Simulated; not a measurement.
# TiSi: magnetic states, part 2 of 2

Aim, for TiSi: find which magnetic order is lowest.

DFT PBEsol, scalar-relativistic, plane waves, PAW for the base; runs at other levels say so in their headings and inputs. The steps go on from the part before. Steps at another level of theory say so in their titles or inputs.

### Step 5. Magnetic start with r2SCAN: no spin polarisation

Contents of input.yaml:

```yaml
crystal:
  lattice:
    - [0.0, 2.8598503718, 2.8598503718]
    - [2.8598503718, 0.0, 2.8598503718]
    - [2.8598503718, 2.8598503718, 0.0]
  atoms:
    - { symbol: Ti, position: [0.0, 0.0, 0.0] }
    - { symbol: Si, position: [0.25, 0.25, 0.25] }
basis:
  ecutwfc: 500
kpoints:
  mp_grid: { grid: [12, 12, 12] }
hamiltonian:
  xc: r2scan
scf:
  occupations: { method: gaussian, width: 0.1 }
  lower_state_search: "off"
output:
  forces: true
  stress: true
  eigenvalues: true
  write_density: true
  write_potential: true
  elf: true
  volumetric_format: npy
```

The run is started by

```console
$ dft run input.yaml --threads 1 --pin off --max-ram 2560MiB --backend cpu --events-out ev --progress --plain --runs-dir out
```

Output, shortened:

```text
Warning: RAYON_NUM_THREADS=1 ignored (pool sized by the plan → 1); use --threads N
[...]
Pseudopotentials: kind: paw
Pseudopotential: Ti, paw, valence charge 12, recommended cutoff 500 eV (meta_gga), Ti.paw
Pseudopotential: Si, paw, valence charge 4, recommended cutoff 500 eV (meta_gga), Si.paw
Functional definition: r2SCAN
[...]
Crystal: 2 atoms, lattice volume = 46.780 Å³
Basis set: ecut = 500 eV, 1243 PW (Γ), exchange–correlation on 120×120×120 points (64 copies of the dense FFT grid, shifted against one another)
Bands: 12, of which v1, the nominal top of the filled ones, is band 8 counted from 1 (7 counted from 0)
Symmetry: 24 space group operations
Space group: F-43m (ITA 216), of the structure as read, at distance tolerance 3.6e-5 Å
k-points: 72 of 1728 (time reversal used)
[...]
SCF iter   1: F=-3142.100890 eV  HF=-3142.284560 eV  |F-HF|=1.84e-1  |Δ(HF+E_count)|=         —  Δρ=1.98e-2  dr2=2.66e-1  dr2_τ=2.38e-2  ethr=1.77e-3  ⟨swp⟩=5.2  Hψ=5696  notcnv=0
[...]
SCF iter   8: F=-3142.286826 eV  HF=-3142.286826 eV  |F-HF|=6.47e-9  |Δ(HF+E_count)|=   9.12e-9  Δρ=3.44e-6  dr2=8.42e-9  dr2_τ=1.43e-10  ethr=8.01e-11  ⟨swp⟩=4.9  Hψ=4384  notcnv=0
[...]
SCF converged after 8 iterations
Free energy (F): -3142.286826 eV
[...]
E sigma→0 (E₀):  -3142.286738 eV
Entropy (-TS):   -0.000177 eV (-0.089 meV/atom)
Fermi energy:    6.258220 eV
[...]
--- Forces (eV/Å), atoms counted from 1 ---
  atom   1  Ti     0.00000000    -0.00000000    -0.00000000
  atom   2  Si     0.00000000    -0.00000000     0.00000000
[...]
--- Stress (GPa, compression-positive) ---
        2.736696      -0.000000      -0.000000
        0.000000       2.736696       0.000000
       -0.000000       0.000000       2.736696
  P = ⅓ Tr σ = 2.7367 GPa (27.367 kbar)
--- Band table (eV; the first three rows and the last of 72) ---
  k-point 0: bands = ["-52.9702", "-28.1697", "-28.1697", "-28.1697", "-2.1865", "5.1199", "5.1199", "5.1199", "7.5795", "7.5795", "12.7908", "12.8810"]
[...]
```

Wall time 15 s (1 thread of Arm Neoverse V2, shared host); peak memory 0.47 GiB.

The maps below are laid out on this run's own conventional cell (a, b, c = 5.720, 5.720, 5.720 Å).

Density in a lattice plane of the grid's cell (edges 5.72 and 5.72 Å, at 0.000 of the third edge), which holds Ti.

Values in e/Å³, 12 rows by 12 columns:
```
 5.65  2.53  0.25  0.11  0.07  0.05  0.04  0.05  0.07  0.11  0.25  2.54
 0.32  0.25  0.18  0.15  0.11  0.07  0.06  0.07  0.11  0.15  0.18  0.25
 0.09  0.11  0.15  0.17  0.15  0.11  0.09  0.11  0.15  0.17  0.15  0.11
 0.06  0.07  0.11  0.15  0.18  0.25  0.32  0.25  0.18  0.15  0.11  0.07
 0.04  0.05  0.07  0.11  0.25  2.53  5.64  2.54  0.25  0.11  0.07  0.05
 0.03  0.04  0.06  0.09  0.32  5.65 10.18  5.64  0.32  0.09  0.06  0.04
 0.04  0.05  0.07  0.11  0.25  2.54  5.65  2.53  0.25  0.11  0.07  0.05
 0.06  0.07  0.11  0.15  0.18  0.25  0.32  0.25  0.18  0.15  0.11  0.07
 0.09  0.11  0.15  0.17  0.15  0.11  0.09  0.11  0.15  0.17  0.15  0.11
 0.32  0.25  0.18  0.15  0.11  0.07  0.06  0.07  0.11  0.15  0.18  0.25
 5.64  2.54  0.25  0.11  0.07  0.05  0.04  0.05  0.07  0.11  0.25  2.53
10.18  5.64  0.32  0.09  0.06  0.04  0.03  0.04  0.06  0.09  0.32  5.65
```
Columns run along the first of these edges and rows up along the second, over one cell in 12 and 12 even steps from the bottom left corner. Atoms in the plane (fractional): Ti at (0.00, 0.00), Ti at (0.50, 0.50).

ELF in the same plane.

Values, 12 rows by 12 columns:
```
0.51 0.57 0.10 0.26 0.28 0.12 0.06 0.12 0.28 0.26 0.10 0.57
0.09 0.10 0.37 0.66 0.58 0.28 0.10 0.28 0.58 0.66 0.37 0.10
0.07 0.26 0.66 0.75 0.66 0.26 0.07 0.26 0.66 0.75 0.66 0.26
0.10 0.28 0.58 0.66 0.37 0.10 0.09 0.10 0.37 0.66 0.58 0.28
0.06 0.12 0.28 0.26 0.10 0.57 0.51 0.57 0.10 0.26 0.28 0.12
0.03 0.06 0.10 0.07 0.09 0.51 0.00 0.51 0.09 0.07 0.10 0.06
0.06 0.12 0.28 0.26 0.10 0.57 0.51 0.57 0.10 0.26 0.28 0.12
0.10 0.28 0.58 0.66 0.37 0.10 0.09 0.10 0.37 0.66 0.58 0.28
0.07 0.26 0.66 0.75 0.66 0.26 0.07 0.26 0.66 0.75 0.66 0.26
0.09 0.10 0.37 0.66 0.58 0.28 0.10 0.28 0.58 0.66 0.37 0.10
0.51 0.57 0.10 0.26 0.28 0.12 0.06 0.12 0.28 0.26 0.10 0.57
0.00 0.51 0.09 0.07 0.10 0.06 0.03 0.06 0.10 0.07 0.09 0.51
```
Columns run along the first of these edges and rows up along the second, over one cell in 12 and 12 even steps from the bottom left corner. Atoms in the plane (fractional): Ti at (0.00, 0.00), Ti at (0.50, 0.50).

Both are smooth fields of the valence electrons: close to the nuclei they are not physical.

The highest ELF values outside the cores: 0.86 on the Si–Ti line, 0.9 Å from Si.

Result: -1571.1434 eV/atom at zero smearing, pressure 2.74 GPa and a gap of 0.30 eV on the mesh.

### Step 6. Start: large parallel starting moments, with r2SCAN

input.yaml, as its differences from that of step 5:

```diff
@@ -6,3 +6,3 @@
   atoms:
-    - { symbol: Ti, position: [0.0, 0.0, 0.0] }
+    - { symbol: Ti, position: [0.0, 0.0, 0.0], spin: 2.5 }
     - { symbol: Si, position: [0.25, 0.25, 0.25] }
@@ -21,5 +21,4 @@
   eigenvalues: true
-  write_density: true
-  write_potential: true
-  elf: true
-  volumetric_format: npy
+  populations: true
+magnetization:
+  spin_polarized: true
```

The run is started by

```console
$ dft run input.yaml --threads 1 --pin off --max-ram 2560MiB --backend cpu --events-out ev --progress --plain --runs-dir out
```

Output, shortened:

```text
Warning: RAYON_NUM_THREADS=1 ignored (pool sized by the plan → 1); use --threads N
[...]
Pseudopotentials: kind: paw
Pseudopotential: Ti, paw, valence charge 12, recommended cutoff 500 eV (meta_gga), Ti.paw
Pseudopotential: Si, paw, valence charge 4, recommended cutoff 500 eV (meta_gga), Si.paw
Functional definition: r2SCAN
[...]
Crystal: 2 atoms, lattice volume = 46.780 Å³
Basis set: ecut = 500 eV, 1243 PW (Γ), exchange–correlation on 120×120×120 points (64 copies of the dense FFT grid, shifted against one another)
Bands: 14, of which v1, the nominal top of the filled ones, is band 8 counted from 1 (7 counted from 0)
Symmetry: 24 space group operations
Space group: F-43m (ITA 216), of the structure as read, at distance tolerance 3.6e-5 Å
Magnetic group: BNS 216.74 (UNI 1576), of the structure as read, at distance tolerance 3.6e-5 Å
k-points: 72 of 1728 (time reversal used)
[...]
Starting moments: Σ|m| = 2.5 μB on 1 of 2 sites
[...]
WARN: the starting moments were not kept: the SCF closed with an absolute magnetisation of 3.3e-6 μB, where they sum to 2.5 μB in size (1 site). That is at most 0.1 of that sum. Measured as dr2_m measures the in/out step, that magnetisation stands 2.0e-12 eV from none, at or under the [...]
Absolute magnetization: 0.0000 μB (∫|ρ↑−ρ↓|, with the PAW one-centre terms)
Spin contamination: 0.0000 ħ² per cell (⟨S²⟩ above its minimum at these occupations)
Per-site moments (μB) at R_I (Å): [(1.4706923031112714e-6, 1.0216400176129834), (-7.639021278965774e-7, 1.0216400176129834)]
Free energy (F): -3142.286826 eV
[...]
E sigma→0 (E₀):  -3142.286738 eV
Entropy (-TS):   -0.000177 eV (-0.089 meV/atom)
Fermi energy:    6.258240 eV
[...]
--- Forces (eV/Å), atoms counted from 1 ---
  atom   1  Ti     0.00000000    -0.00000000    -0.00000000
  atom   2  Si     0.00000000    -0.00000000     0.00000000
[...]
--- Stress (GPa, compression-positive) ---
        2.736760       0.000000      -0.000000
        0.000000       2.736760       0.000000
       -0.000000       0.000000       2.736760
  P = ⅓ Tr σ = 2.7368 GPa (27.368 kbar)
--- Band table (eV; the first three rows and the last of 144) ---
  k-point 0 ↑: bands = ["-52.9701", "-28.1696", "-28.1696", "-28.1696", "-2.1865", "5.1199", "5.1199", "5.1199", "7.5796", "7.5796", "12.7908", "12.8810", "12.8810", "12.8810"]
[...]
--- Löwdin populations: 2 sites ---
  site symbol       q [e]    m [muB]
     0     Ti     11.1445     0.0000
     1     Si      4.7963    -0.0000
  spilling = 0.003704 (of n_electrons = 16.000000)
```

It took 61 s on 1 thread of Arm Neoverse V2, shared host; peak memory 0.54 GiB.

This run gives -1571.1434 eV/atom at zero smearing, pressure 2.74 GPa and a gap of 0.30 eV on the mesh. The moments have vanished. The log warns that the starting moments were lost; that the state wasn't tested for a lower one.

### Step 7. The magnetic starts in order of energy with r2SCAN

All runs keep the base geometry. Energies are extrapolated to zero smearing. The moments by site are integrated in spheres around the atoms, sized by the neighbour distance.

```csv
start,ends,energy above the lowest (meV/atom),site moments (μB),gap on the mesh (eV),pressure (GPa),CPU time
no spin,non-magnetic (imposed),0.00,none,0.30,2.7,15 s
large parallel starting moments,non-magnetic,0.00,none over 0.05,0.30,2.7,61 s
```

### Step 8. Results

This closing draws on all 2 parts.

```
                  quantity                                      value
            magnetic state  non-magnetic from all starts in the table
magnetic state with r2SCAN  non-magnetic from all starts in the table
```

In words: No start in the table keeps a moment. All starts in the table with r2SCAN end without moments: as far as tried, the cell is non-magnetic at this level.
